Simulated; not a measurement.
**HfOs: from a guess to a relaxed structure**

Aim: relax a trial structure of HfOs and see where it ends.

Program: an electronic-structure code. Level of theory: DFT PBE, scalar-relativistic, plane waves, PAW. These are calculated values, not measurements.

### 1 The structure to begin with

The structure is hexagonal, space group P6/mmm (No. 191). Conventional cell: a = 2.984 Å, b = 2.984 Å, c = 4.268 Å, α = 90.00°, β = 90.00°, γ = 120.00°. Around Hf (site symmetry 6/mmm) lie 2 Os at 2.13 Å. Os (site symmetry 6/mmm) has 2 Hf at 2.13 Å as nearest neighbours.

Coordinates:

```cif
data_structure
_symmetry_space_group_name_H-M 'P6/mmm'
_symmetry_Int_Tables_number 191
_cell_length_a 2.9838
_cell_length_b 2.9838
_cell_length_c 4.2685
_cell_angle_alpha 90.000
_cell_angle_beta 90.000
_cell_angle_gamma 120.000
_cell_volume 32.91
loop_
_atom_site_label
_atom_site_type_symbol
_atom_site_symmetry_multiplicity
_atom_site_Wyckoff_symbol
_atom_site_fract_x
_atom_site_fract_y
_atom_site_fract_z
_atom_site_occupancy
Hf1 Hf 1 a 0.00000 0.00000 0.00000 1
Os1 Os 1 b 0.00000 0.00000 0.50000 1
```

A structure generator made this guess: random cell by space group and Wyckoff sites (P6/mmm, No. 191). Lengths come from tabulated atomic sizes and are only a guess.

### 2 A first look at the guess

Contents of input.yaml:

```yaml
crystal:
  lattice:
    - [2.98384933, 0.0, 0.0]
    - [-1.49192467, 2.58408933, 0.0]
    - [0.0, 0.0, 4.26849379]
  atoms:
    - { symbol: Hf, position: [0.0, 0.0, 0.0] }
    - { symbol: Os, position: [0.0, 0.0, 0.5] }
basis:
  ecutwfc: 420
kpoints:
  mp_grid: { grid: [6, 6, 4] }
hamiltonian:
  xc: pbe
scf:
  occupations: { method: gaussian, width: 0.1 }
  lower_state_search: "off"
output:
  forces: true
  stress: true
  eigenvalues: true
```

Started as:

```sh
> dft run input.yaml --threads 1 --pin off --max-ram 2560MiB --backend cpu --events-out ev --progress --plain --runs-dir out
```

What it wrote, shortened:

```text
[...]
SCF converged after 7 iterations
Free energy (F): -27101.447365 eV
[...]
E sigma→0 (E₀):  -27101.439125 eV
Entropy (-TS):   -0.016480 eV (-8.240 meV/atom)
Fermi energy:    24.436891 eV
[...]
--- Forces (eV/Å), atoms counted from 1 ---
  atom   1  Hf     0.00000000     0.00000000     0.00000000
  atom   2  Os     0.00000000     0.00000000     0.00000000
[...]
--- Stress (GPa, compression-positive) ---
       -2.989965       0.000000       0.000000
        0.000000      -2.989965       0.000000
        0.000000       0.000000     177.420806
  P = ⅓ Tr σ = 57.1470 GPa (571.470 kbar)
--- Band table (eV; the first three rows and the last of 21) ---
  k-point 0: bands = ["-61.8314", "-37.2128", "-22.4014", "-21.0273", "-21.0273", "-5.9510", "-5.2847", "-5.2847", "12.8319", "12.9067", "12.9067", "12.9668", "12.9668", "13.0117", "13.1595", "15.7773", "18.3443", "21.2649", "21.2649", "21.9583", "21.9583", "22.0451", "26.3138", [...]
[...]
```

Wall time 1.1 s (1 thread of Arm Neoverse V2, shared host); peak memory 0.29 GiB.

Read-out: pressure 57.1 GPa, largest force 0.00 eV/Å, gap on this mesh none (metal). A cheap, loose relaxation comes first.

### 3 Rough relaxation on the coarse mesh

Changes to input.yaml since step 2:

```diff
@@ -21 +21,6 @@
   eigenvalues: true
+relax:
+  adjacent_minimum: "off"
+  f_tol: 0.04
+  max_steps: 70
+  cell: { stress_tol: 0.4 }
```

Started as:

```sh
> dft run input.yaml --threads 1 --pin off --max-ram 2560MiB --backend cpu --events-out ev --progress --plain --runs-dir out
```

What it wrote:

```text
Warning: RAYON_NUM_THREADS=1 ignored (pool sized by the plan → 1); use --threads N
Engine: dft, aarch64-unknown-linux-gnu
Pseudopotentials: kind: paw
Pseudopotential: Hf, paw, valence charge 26, recommended cutoff 420 eV (normal), Hf.paw
Pseudopotential: Os, paw, valence charge 16, recommended cutoff 420 eV (normal), Os.paw
Functional definition: PBE
  parameter kappa = 0.804
  parameter beta = 0.06672455060314922
  exchange = pbe_x(kappa = kappa, mu = beta*pi^2/3)
  correlation = pbe_c(beta = beta)
Crystal: 2 atoms, lattice volume = 32.912 Å³
Basis set: ecut = 420 eV, 615 PW (Γ), exchange–correlation on 40×40×60 points (8 copies of the dense FFT grid, shifted against one another)
Bands: 26, of which v1, the nominal top of the filled ones, is band 21 counted from 1 (20 counted from 0)
Symmetry: 24 space group operations
Space group: P6/mmm (ITA 191), of the structure as read, at distance tolerance 3.2e-5 Å
k-points: 21 of 144
Non-local potential: Hf, projectors of the file, l = 0: 3, l = 1: 2, l = 2: 2, l = 3: 3
Non-local potential: Os, projectors of the file, l = 0: 3, l = 1: 2, l = 2: 2, l = 3: 1
PAW form: soft (Blöchl's): semilocal exchange-correlation on the pseudo side does not see the compensation charge
PAW one-centre angular grid: Hf, 590 points (default); XC on 64 Gauss nodes
PAW one-centre angular grid: Os, 590 points (default); XC on 64 Gauss nodes
Initial density: superposition of atomic densities (neutral atoms: chi_scale 0, normalization atom), corrected by the library's trained network
Initial wavefunctions: pseudopotential atomic-orbital guess
Functional: x = pbe(κ = 0.804, μ = 0.2195149727645171), c = pbe(β = 0.06672455060314922)
SCF iter   1: F=—  HF=-27101.709873 eV  |F-HF|=—  |Δ(HF+E_count)|=         —  Δρ=4.74e-2  dr2=1.87e0  ethr=1.77e-3  ⟨swp⟩=5.5  Hψ=2088  notcnv=0
preconditioner: auto → none  [insulator: Δε(μ)=0.176 eV  Ē_g=15.758 eV  σ=0.100 eV  W_gap=0.66  n_scr=8 (ndim 8)  ℏωp=36.6 eV  f_vac=0.000  D(μ)=1.02/eV (n_scr^D=2)  ε∞_Penn≈6.4]
SCF iter   2: F=—  HF=-27101.454110 eV  |F-HF|=—  |Δ(HF+E_count)|=   2.56e-1  Δρ=1.42e-2  dr2=3.64e-2  ethr=1.77e-3  ⟨swp⟩=2.0  Hψ=807  notcnv=0  defer=12
SCF iter   3: F=—  HF=-27101.447703 eV  |F-HF|=—  |Δ(HF+E_count)|=   6.41e-3  Δρ=5.62e-3  dr2=3.85e-3  ethr=8.66e-5  ⟨swp⟩=2.2  Hψ=739  notcnv=0  defer=11
SCF iter   4: F=—  HF=-27101.447472 eV  |F-HF|=—  |Δ(HF+E_count)|=   2.31e-4  Δρ=8.61e-4  dr2=1.34e-4  ethr=9.16e-6  ⟨swp⟩=2.2  Hψ=805  notcnv=0  defer=11
SCF iter   5: F=—  HF=-27101.447364 eV  |F-HF|=—  |Δ(HF+E_count)|=   1.08e-4  Δρ=4.30e-4  dr2=2.29e-5  ethr=3.18e-7  ⟨swp⟩=2.3  Hψ=966  notcnv=0  defer=11
SCF iter   6: F=—  HF=-27101.447365 eV  |F-HF|=—  |Δ(HF+E_count)|=   1.28e-6  Δρ=5.12e-5  dr2=5.77e-7  ethr=5.46e-8  ⟨swp⟩=2.0  Hψ=937  notcnv=0  defer=11
SCF iter   7: F=-27101.447365 eV  HF=-27101.447365 eV  |F-HF|=4.31e-9  |Δ(HF+E_count)|=   5.61e-8  Δρ=1.20e-5  dr2=1.60e-8  ethr=2.38e-10  ⟨swp⟩=7.5  Hψ=2722  notcnv=0
SCF 1 converged in 7 iterations: F = -27101.447365 eV  dr2 = 1.60e-8
relax step   1: F+E_penalty+E_count = -27101.44736542 eV  Δ(F+E_penalty+E_count) = +0.000e0 eV  max|allowed force component| = 1.233e-32 eV/Å  Δτ_max = 0.0000 Å  P = +57.147 GPa  Ω = 32.912 Å³  (7 SCF iters, dr2 threshold 1.00e-7 eV, accepted)
Crystal: 2 atoms, lattice volume = 34.444 Å³
Basis set: ecut = 420 eV, 651 PW (Γ), exchange–correlation on 40×40×60 points (8 copies of the dense FFT grid, shifted against one another)
Initial density: handed on by an earlier stage of this run
Initial wavefunctions: those handed on with the density
iter 1 solved again at ethr=7.72e-5 eV; its pass at ethr=3.10e-3 eV (dr2=3.24e-2 eV) is discarded
SCF iter   1: F=—  HF=-27102.931001 eV  |F-HF|=—  |Δ(HF+E_count)|=         —  Δρ=1.37e-2  dr2=3.19e-2  ethr=7.72e-5  ⟨swp⟩=1.9  Hψ=3065  notcnv=0
preconditioner: auto → Resta (q_TF=auto, 2.820 Å⁻¹)  ε∞=6.5  [insulator: Δε(μ)=0.139 eV  Ē_g=15.236 eV  σ=0.100 eV  W_gap=0.61  n_scr=22 (ndim 8)  ℏωp=35.8 eV  f_vac=0.000  D(μ)=1.30/eV (n_scr^D=8)  ε∞_Penn≈6.5]
SCF iter   2: F=—  HF=-27102.924650 eV  |F-HF|=—  |Δ(HF+E_count)|=   6.35e-3  Δρ=7.03e-3  dr2=8.86e-3  ethr=7.60e-5  ⟨swp⟩=1.0  Hψ=546  notcnv=0
SCF iter   3: F=—  HF=-27102.922676 eV  |F-HF|=—  |Δ(HF+E_count)|=   1.97e-3  Δρ=8.01e-4  dr2=2.26e-4  ethr=2.11e-5  ⟨swp⟩=2.3  Hψ=961  notcnv=0
SCF iter   4: F=—  HF=-27102.922677 eV  |F-HF|=—  |Δ(HF+E_count)|=   1.20e-6  Δρ=3.41e-4  dr2=4.37e-5  ethr=5.38e-7  ⟨swp⟩=2.7  Hψ=1053  notcnv=0
SCF iter   5: F=—  HF=-27102.922603 eV  |F-HF|=—  |Δ(HF+E_count)|=   7.45e-5  Δρ=1.77e-4  dr2=5.11e-6  ethr=1.04e-7  ⟨swp⟩=2.7  Hψ=1000  notcnv=0
SCF iter   6: F=—  HF=-27102.922602 eV  |F-HF|=—  |Δ(HF+E_count)|=   4.39e-7  Δρ=4.03e-5  dr2=4.71e-7  ethr=1.22e-8  ⟨swp⟩=2.0  Hψ=921  notcnv=0
SCF iter   7: F=-27102.922602 eV  HF=-27102.922602 eV  |F-HF|=2.13e-9  |Δ(HF+E_count)|=   1.70e-8  Δρ=6.80e-6  dr2=1.04e-8  ethr=4.76e-10  ⟨swp⟩=5.8  Hψ=2472  notcnv=0
SCF 2 converged in 7 iterations: F = -27102.922602 eV  dr2 = 1.04e-8
relax step   2: F+E_penalty+E_count = -27102.92260211 eV  Δ(F+E_penalty+E_count) = -1.475e0 eV  max|allowed force component| = 9.148e-30 eV/Å  Δτ_max = 0.0000 Å  P = +33.570 GPa  Ω = 34.444 Å³  energy of the carried Pulay correction = -2.824e-3 eV  (7 SCF iters, dr2 threshold 2.00e-7 eV, accepted)
Crystal: 2 atoms, lattice volume = 35.304 Å³
Basis set: ecut = 420 eV, 687 PW (Γ), exchange–correlation on 40×40×60 points (8 copies of the dense FFT grid, shifted against one another)
iter 1 solved again at ethr=4.29e-5 eV; its pass at ethr=3.10e-3 eV (dr2=1.80e-2 eV) is discarded
SCF iter   1: F=—  HF=-27103.858213 eV  |F-HF|=—  |Δ(HF+E_count)|=         —  Δρ=9.51e-3  dr2=1.91e-2  ethr=4.29e-5  ⟨swp⟩=1.9  Hψ=3336  notcnv=0
preconditioner: auto → Kerker (q_TF=auto, 2.808 Å⁻¹)  [metal: Δε(μ)=0.054 eV  Ē_g=14.950 eV  σ=0.100 eV  W_gap=0.29  n_scr=22 (ndim 8)  ℏωp=35.4 eV  f_vac=0.000  D(μ)=2.11/eV (n_scr^D=22)]
SCF iter   2: F=—  HF=-27103.854719 eV  |F-HF|=—  |Δ(HF+E_count)|=   3.49e-3  Δρ=5.97e-3  dr2=8.47e-3  ethr=4.29e-5  ⟨swp⟩=1.0  Hψ=546  notcnv=0
SCF iter   3: F=—  HF=-27103.852057 eV  |F-HF|=—  |Δ(HF+E_count)|=   2.66e-3  Δρ=7.27e-4  dr2=1.85e-4  ethr=2.02e-5  ⟨swp⟩=2.0  Hψ=954  notcnv=0
SCF iter   4: F=—  HF=-27103.852066 eV  |F-HF|=—  |Δ(HF+E_count)|=   8.87e-6  Δρ=2.75e-4  dr2=1.64e-5  ethr=4.41e-7  ⟨swp⟩=2.0  Hψ=952  notcnv=0
SCF iter   5: F=—  HF=-27103.852044 eV  |F-HF|=—  |Δ(HF+E_count)|=   2.23e-5  Δρ=1.08e-4  dr2=4.79e-6  ethr=3.91e-8  ⟨swp⟩=3.0  Hψ=1054  notcnv=0
SCF iter   6: F=—  HF=-27103.852042 eV  |F-HF|=—  |Δ(HF+E_count)|=   1.80e-6  Δρ=5.71e-5  dr2=6.19e-7  ethr=1.14e-8  ⟨swp⟩=2.0  Hψ=951  notcnv=0
SCF iter   7: F=-27103.852042 eV  HF=-27103.852042 eV  |F-HF|=8.58e-9  |Δ(HF+E_count)|=   2.37e-8  Δρ=6.10e-6  dr2=8.94e-9  ethr=4.76e-10  ⟨swp⟩=6.7  Hψ=2713  notcnv=0
the search or the solves at the SCF's close seem to have found levels that the self-consistency loop had missed (the run counts 1). By its estimate they hold under 1e-12 electrons; where the run keeps them, the occupations were computed again with them
SCF 3 converged in 7 iterations: F = -27103.852042 eV  dr2 = 8.94e-9
relax step   3: F+E_penalty+E_count = -27103.85204186 eV  Δ(F+E_penalty+E_count) = -9.294e-1 eV  max|allowed force component| = 3.287e-32 eV/Å  Δτ_max = 0.0000 Å  P = +18.838 GPa  Ω = 35.304 Å³  energy of the carried Pulay correction = -4.908e-3 eV  (7 SCF iters, dr2 threshold 2.00e-7 eV, accepted)
[... from here on, the SCF cycles and remarks between the steps are left out ...]
relax step   4: F+E_penalty+E_count = -27104.35305970 eV  Δ(F+E_penalty+E_count) = -5.010e-1 eV  max|allowed force component| = 8.217e-33 eV/Å  Δτ_max = 0.0000 Å  P = +9.172 GPa  Ω = 35.986 Å³  energy of the carried Pulay correction = -6.781e-3 eV  (6 SCF iters, dr2 threshold 2.00e-7 eV, accepted)
relax step   5: F+E_penalty+E_count = -27104.52410297 eV  Δ(F+E_penalty+E_count) = -1.710e-1 eV  max|allowed force component| = 1.123e-29 eV/Å  Δτ_max = 0.0000 Å  P = -1.149 GPa  Ω = 37.222 Å³  energy of the carried Pulay correction = -9.257e-3 eV  (6 SCF iters, dr2 threshold 2.00e-7 eV, accepted)
relax step   6: F+E_penalty+E_count = -27104.53153685 eV  Δ(F+E_penalty+E_count) = -7.434e-3 eV  max|allowed force component| = 9.861e-32 eV/Å  Δτ_max = 0.0000 Å  P = -0.056 GPa  Ω = 36.883 Å³  energy of the carried Pulay correction = -9.043e-3 eV  (8 SCF iters, dr2 threshold 2.00e-7 eV, accepted)
relax step   7: F+E_penalty+E_count = -27104.53273366 eV  Δ(F+E_penalty+E_count) = -1.197e-3 eV  max|allowed force component| = 6.574e-32 eV/Å  Δτ_max = 0.0000 Å  P = +0.072 GPa  Ω = 36.812 Å³  energy of the carried Pulay correction = -9.055e-3 eV  (7 SCF iters, dr2 threshold 2.00e-7 eV, accepted)
relax step   8: F+E_penalty+E_count = -27104.53313582 eV  Δ(F+E_penalty+E_count) = -4.022e-4 eV  max|allowed force component| = 4.930e-32 eV/Å  Δτ_max = 0.0000 Å  P = +0.016 GPa  Ω = 36.773 Å³  energy of the carried Pulay correction = -9.120e-3 eV  (6 SCF iters, dr2 threshold 2.00e-7 eV, accepted)
relax step   9: F+E_penalty+E_count = -27104.57194884 eV  Δ(F+E_penalty+E_count) = -3.881e-2 eV  max|allowed force component| = 4.930e-32 eV/Å  Δτ_max = 0.0000 Å  P = +1.391 GPa  Ω = 36.773 Å³  stress off target by 3.67e0 GPa  SCF on the basis re-selected at this cell (its energy is not comparable with the rows above)  (7 SCF iters)
relax step  10: F+E_penalty+E_count = -27104.57551975 eV  Δ(F+E_penalty+E_count) = -3.571e-3 eV  max|allowed force component| = 4.520e-32 eV/Å  Δτ_max = 0.0000 Å  P = +0.304 GPa  Ω = 36.920 Å³  energy of the carried Pulay correction = -6.981e-5 eV  (6 SCF iters, dr2 threshold 2.00e-7 eV, accepted)
relax step  11: F+E_penalty+E_count = -27104.57590482 eV  Δ(F+E_penalty+E_count) = -3.851e-4 eV  max|allowed force component| = 0.000e0 eV/Å  Δτ_max = 0.0000 Å  P = -0.100 GPa  Ω = 37.026 Å³  energy of the carried Pulay correction = -1.100e-4 eV  (6 SCF iters, dr2 threshold 2.00e-7 eV, accepted)
iter 1 solved again at ethr=7.87e-9 eV; its pass at ethr=3.10e-3 eV (dr2=3.30e-6 eV) is discarded
SCF iter   1: F=—  HF=-27104.576018 eV  |F-HF|=—  |Δ(HF+E_count)|=         —  Δρ=7.16e-5  dr2=6.95e-8  ethr=7.87e-9  ⟨swp⟩=3.4  Hψ=3714  notcnv=0
preconditioner: auto → Kerker (q_TF=auto, 2.786 Å⁻¹)  [metal: Δε(μ)=0.092 eV  Ē_g=14.547 eV  σ=0.100 eV  W_gap=0.46  n_scr=10 (ndim 8)  ℏωp=34.5 eV  f_vac=0.000  D(μ)=1.64/eV (n_scr^D=22)]
SCF iter   2: F=—  HF=-27104.576015 eV  |F-HF|=—  |Δ(HF+E_count)|=   3.33e-6  Δρ=3.69e-5  dr2=2.31e-8  ethr=1.65e-10  ⟨swp⟩=2.3  Hψ=977  notcnv=0
SCF iter   3: F=—  HF=-27104.576016 eV  |F-HF|=—  |Δ(HF+E_count)|=   8.98e-7  Δρ=1.93e-5  dr2=5.57e-9  ethr=5.49e-11  ⟨swp⟩=2.0  Hψ=718  notcnv=0
iter 4 did not close the SCF: its close was put off for the readings that it lacked (scf_convergence_deferred on its scf_iter line)
SCF iter   4: F=-27104.576016 eV  HF=-27104.576016 eV  |F-HF|=5.35e-10  |Δ(HF+E_count)|=   3.39e-7  Δρ=9.97e-7  dr2=9.88e-11  ethr=1.33e-11  ⟨swp⟩=2.0  Hψ=956  notcnv=0
iter 5 did not close the SCF: its close was put off for the readings that it lacked (scf_convergence_deferred on its scf_iter line)
SCF iter   5: F=-27104.576016 eV  HF=-27104.576016 eV  |F-HF|=3.64e-12  |Δ(HF+E_count)|=  5.53e-10  Δρ=1.86e-7  dr2=1.05e-11  ethr=1.00e-12  ⟨swp⟩=2.0  Hψ=567  notcnv=0
SCF iter   6: F=-27104.576016 eV  HF=-27104.576016 eV  |F-HF|=7.28e-12  |Δ(HF+E_count)|=  7.28e-12  Δρ=5.20e-8  dr2=2.01e-12  ethr=1.00e-12  ⟨swp⟩=2.4  Hψ=1586  notcnv=0
SCF 12 converged in 6 iterations: F = -27104.576016 eV  dr2 = 2.01e-12
relax step  12: F+E_penalty+E_count = -27104.57601608 eV  Δ(F+E_penalty+E_count) = -1.113e-4 eV  max|allowed force component| = 1.150e-31 eV/Å  Δτ_max = 0.0000 Å  P = -0.106 GPa  Ω = 37.026 Å³  stress off target by 1.75e-1 GPa  SCF on the basis re-selected at this cell (its energy is not comparable with the rows above)  (6 SCF iters)
basis re-selected at this cell: Δ(F+E_penalty+E_count) = -1.113e-4 eV, ΔP = -0.006 GPa vs the last step (what re-selecting the basis moved, of the pressure what is left beyond the Pulay correction that the steps carried, after the strain that the cell walked since its last selection, with what the two solves' SCF thresholds leave and, on support functions, any second-order correction that the steps lacked; it is no measure of the basis error at this ecutwfc). This SCF's stress stands 1.75e-1 GPa from its target on what of the cell is left free (relax.cell.stress_tol is 4.00e-1 GPa) and its largest allowed force component is 1.15e-31 eV/Å (relax.f_tol is 4.00e-2 eV/Å): within both
SCF converged after 6 iterations
Free energy (F): -27104.576016 eV
Harris-Foulkes:  -27104.576016 eV  (|F-HF|=7.28e-12)
Internal energy: -27104.567818 eV  (E = F + TS)
E sigma→0 (E₀):  -27104.571917 eV
Entropy (-TS):   -0.008198 eV (-4.099 meV/atom)
Fermi energy:    21.311013 eV
--- Per-component energies (eV) ---
  E_band       = -45.531908
  E_kinetic    = 991.424603
  E_local      = -6269.447687  (includes V_loc(G=0)·N_el)
  E_nonlocal   = -1245.176050
  E_hartree    = 2910.469260
  E_xc         = -567.570697
  E_vxc        = -551.135206  (∫ρ·V_xc dr)
  E_paw        = -15941.468506  (= ΣΔE_a)
  E_vpaw       = 1207.863883  (= ΣTr[D̂ρ^β])
  E_aug_tail   = -0.000065  (compensation charges beyond the density's cutoff)
  E_ewald      = -6982.798675
  E_smearing   = -0.008198  (= −TS)
  E_closure    = 0.000000  (closes the sum)
  Σ components = -27104.576016   (vs F -27104.576016, Δ=0.00e0)
--- Forces (eV/Å), atoms counted from 1 ---
  atom   1  Hf    -0.00000000     0.00000000     0.00000000
  atom   2  Os     0.00000000     0.00000000     0.00000000
  max |Σ_I F_I| component: 1.64e-31 eV/Å
--- Stress (GPa, compression-positive) ---
       -0.174739      -0.000000       0.000000
       -0.000000      -0.174739       0.000000
        0.000000       0.000000       0.030908
  P = ⅓ Tr σ = -0.1062 GPa (-1.062 kbar)
--- Band table (eV; the first three rows and the last of 21) ---
  k-point 0: bands = ["-64.4564", "-40.2975", "-23.8023", "-23.7169", "-23.7169", "-9.1023", "-8.2737", "-8.2737", "9.7196", "9.8221", "9.8221", "9.8273", "9.8952", "9.8952", "9.9245", "13.0970", "16.6179", "17.7773", "19.6103", "19.6103", "21.1878", "21.4319", "21.4319", "23.2726", "23.2726", "27.9006"]
  k-point 1: bands = ["-64.4564", "-40.2981", "-23.7933", "-23.7169", "-23.7169", "-9.1460", "-8.2743", "-8.2743", "9.7196", "9.8192", "9.8219", "9.8219", "9.8936", "9.8936", "9.9245", "13.5625", "16.1808", "18.0997", "19.6305", "19.6305", "21.1069", "21.6299", "21.6299", "23.2244", "23.2244", "27.3421"]
  k-point 2: bands = ["-64.4564", "-40.2987", "-23.7843", "-23.7168", "-23.7168", "-9.1895", "-8.2749", "-8.2749", "9.7196", "9.8119", "9.8218", "9.8218", "9.8919", "9.8919", "9.9245", "14.3149", "15.3733", "18.9453", "19.6511", "19.6511", "20.4621", "21.8568", "21.8568", "23.1761", "23.1761", "26.7942"]
  k-point 20: bands = ["-64.4223", "-40.1323", "-24.0352", "-24.0352", "-23.7152", "-9.3547", "-9.3547", "-8.9038", "9.7633", "9.8341", "9.8341", "9.8412", "9.8412", "9.8725", "9.8767", "18.5404", "18.5404", "18.6101", "18.6101", "20.5586", "22.1716", "22.1716", "22.5161", "22.5161", "23.3285", "26.5842"]
--- Relaxed structure (10 steps of the walk, 10 accepted, 2 SCFs on fresh bases) ---
  F+E_penalty+E_count = -27104.57601608 eV   max|allowed force component| = 1.150e-31 eV/Å   (the final SCF, on the basis selected at the relaxed cell)
  cell:  # Å, volume = 37.0263 Å³
    - [2.8636908624313087, 2.7705029109817367e-9, 0.0]
    - [-1.4318454336149802, 2.48002903406563, 0.0]
    - [0.0, 0.0, 5.213471823121773]
  atoms:
    - { symbol: Hf, position: [-1.7625269230187455e-36, -1.2130585124648342e-37, 0.0] }
    - { symbol: Os, position: [1.7625269230187455e-36, 1.213058512464834e-37, 0.49999999999999994] }
```

Run time: 14 s. Hardware: 1 thread of Arm Neoverse V2, shared host; peak memory 0.32 GiB.

The steps of the relaxation:

| step | energy from step 1 (eV/cell) | largest force component (eV/Å) | pressure (GPa) | volume (Å³) |
| --- | --- | --- | --- | --- |
| 1 | 0.0000 | 0.0000 | 57.15 | 32.91 |
| 2 | -1.4752 | 0.0000 | 33.57 | 34.44 |
| 3 | -2.4047 | 0.0000 | 18.84 | 35.30 |
| 4 | -2.9057 | 0.0000 | 9.17 | 35.99 |
| 5 | -3.0767 | 0.0000 | -1.15 | 37.22 |
| 6 | -3.0842 | 0.0000 | -0.06 | 36.88 |
| 7 | -3.0854 | 0.0000 | 0.07 | 36.81 |
| 8 | -3.0858 | 0.0000 | 0.02 | 36.77 |
| 9 | -3.1246 | 0.0000 | 1.39 | 36.77 |
| 10 | -3.1282 | 0.0000 | 0.30 | 36.92 |
| 11 | -3.1285 | 0.0000 | -0.10 | 37.03 |
| 12 | -3.1287 | 0.0000 | -0.11 | 37.03 |

Step 1 is the start. Steps 9, 12 each repeat the geometry before them on a plane-wave basis chosen anew, so the energy can jump there without any move.

|  | before | after | change |
| --- | --- | --- | --- |
| a (Å) | 2.984 | 2.864 | -4.0 % |
| b (Å) | 2.984 | 2.864 | -4.0 % |
| c (Å) | 4.268 | 5.213 | +22.1 % |
| volume (Å³/atom) | 16.46 | 18.51 | +12.5 % |
| shortest distance (Å) | 2.134 | 2.607 | +22.1 % |
| space group (0.01 Å) | P6/mmm | P6/mmm | same |

Forces and stress were held to the start's 24 operations: a distortion of lower symmetry was not tested.

### 4 Spin check on a coarse mesh

Contents of input.yaml:

```yaml
crystal:
  lattice:
    - [2.8636908624, 0.0, 0.0]
    - [-1.4318454312, 2.4800290355, 0.0]
    - [0.0, 0.0, 5.2134718231]
  atoms:
    - { symbol: Hf, position: [0.0, 0.0, 0.0] }
    - { symbol: Os, position: [0.0, 0.0, 0.5], spin: 1.0 }
basis:
  ecutwfc: 420
kpoints:
  mp_grid: { grid: [6, 6, 4] }
hamiltonian:
  xc: pbe
scf:
  occupations: { method: gaussian, width: 0.1 }
  lower_state_search: "off"
output:
  forces: true
  stress: true
  eigenvalues: true
  populations: true
magnetization:
  spin_polarized: true
```

Started as:

```sh
> dft run input.yaml --threads 1 --pin off --max-ram 2560MiB --backend cpu --events-out ev --progress --plain --runs-dir out
```

What it wrote, shortened:

```text
[...]
SCF converged after 16 iterations
Magnetization: -0.0000 μB (21.0000 up, 21.0000 down)
Absolute magnetization: 0.0000 μB (∫|ρ↑−ρ↓|, with the PAW one-centre terms)
Spin contamination: 0.0000 ħ² per cell (⟨S²⟩ above its minimum at these occupations)
Per-site moments (μB) at R_I (Å): [(-2.14063447509238e-6, 1.0752785635143751), (-3.288471156230996e-6, 1.0752785635143751)]
Free energy (F): -27104.576016 eV
[...]
E sigma→0 (E₀):  -27104.571917 eV
Entropy (-TS):   -0.008198 eV (-4.099 meV/atom)
Fermi energy:    21.311014 eV
[...]
--- Forces (eV/Å), atoms counted from 1 ---
  atom   1  Hf     0.00000000     0.00000000     0.00000000
  atom   2  Os     0.00000000    -0.00000000     0.00000000
[...]
--- Stress (GPa, compression-positive) ---
       -0.174858       0.000000       0.000000
        0.000000      -0.174858       0.000000
        0.000000       0.000000       0.031060
  P = ⅓ Tr σ = -0.1062 GPa (-1.062 kbar)
--- Band table (eV; the first three rows and the last of 42) ---
  k-point 0 ↑: bands = ["-64.4564", "-40.2975", "-23.8023", "-23.7169", "-23.7169", "-9.1023", "-8.2737", "-8.2737", "9.7196", "9.8221", "9.8221", "9.8273", "9.8952", "9.8952", "9.9245", "13.0970", "16.6179", "17.7773", "19.6103", "19.6103", "21.1878", "21.4319", "21.4319", "23.2726", [...]
--- Löwdin populations: 2 sites ---
  site symbol       q [e]    m [muB]
     0     Hf     25.9830    -0.0000
     1     Os     15.8223    -0.0000
  spilling = 0.004636 (of n_electrons = 42.000000)
```

It took 3.7 s on 1 thread of Arm Neoverse V2, shared host; peak memory 0.31 GiB.

By site:

```
atom  Löwdin electrons
 Hf1             25.98
 Os2             15.82
```

The Löwdin counts miss 0.19 of the 42 electrons, which the atomic orbitals do not span, so they are no charges.

The same cell is solved with trial moments on Os. The largest site moment that stays is 0.00 μB and the cell's total 0.00 μB. The workflow keeps spin only above 0.25 μB on a site, so the next run goes without spin.

(Part 1 of 2 ends here.)
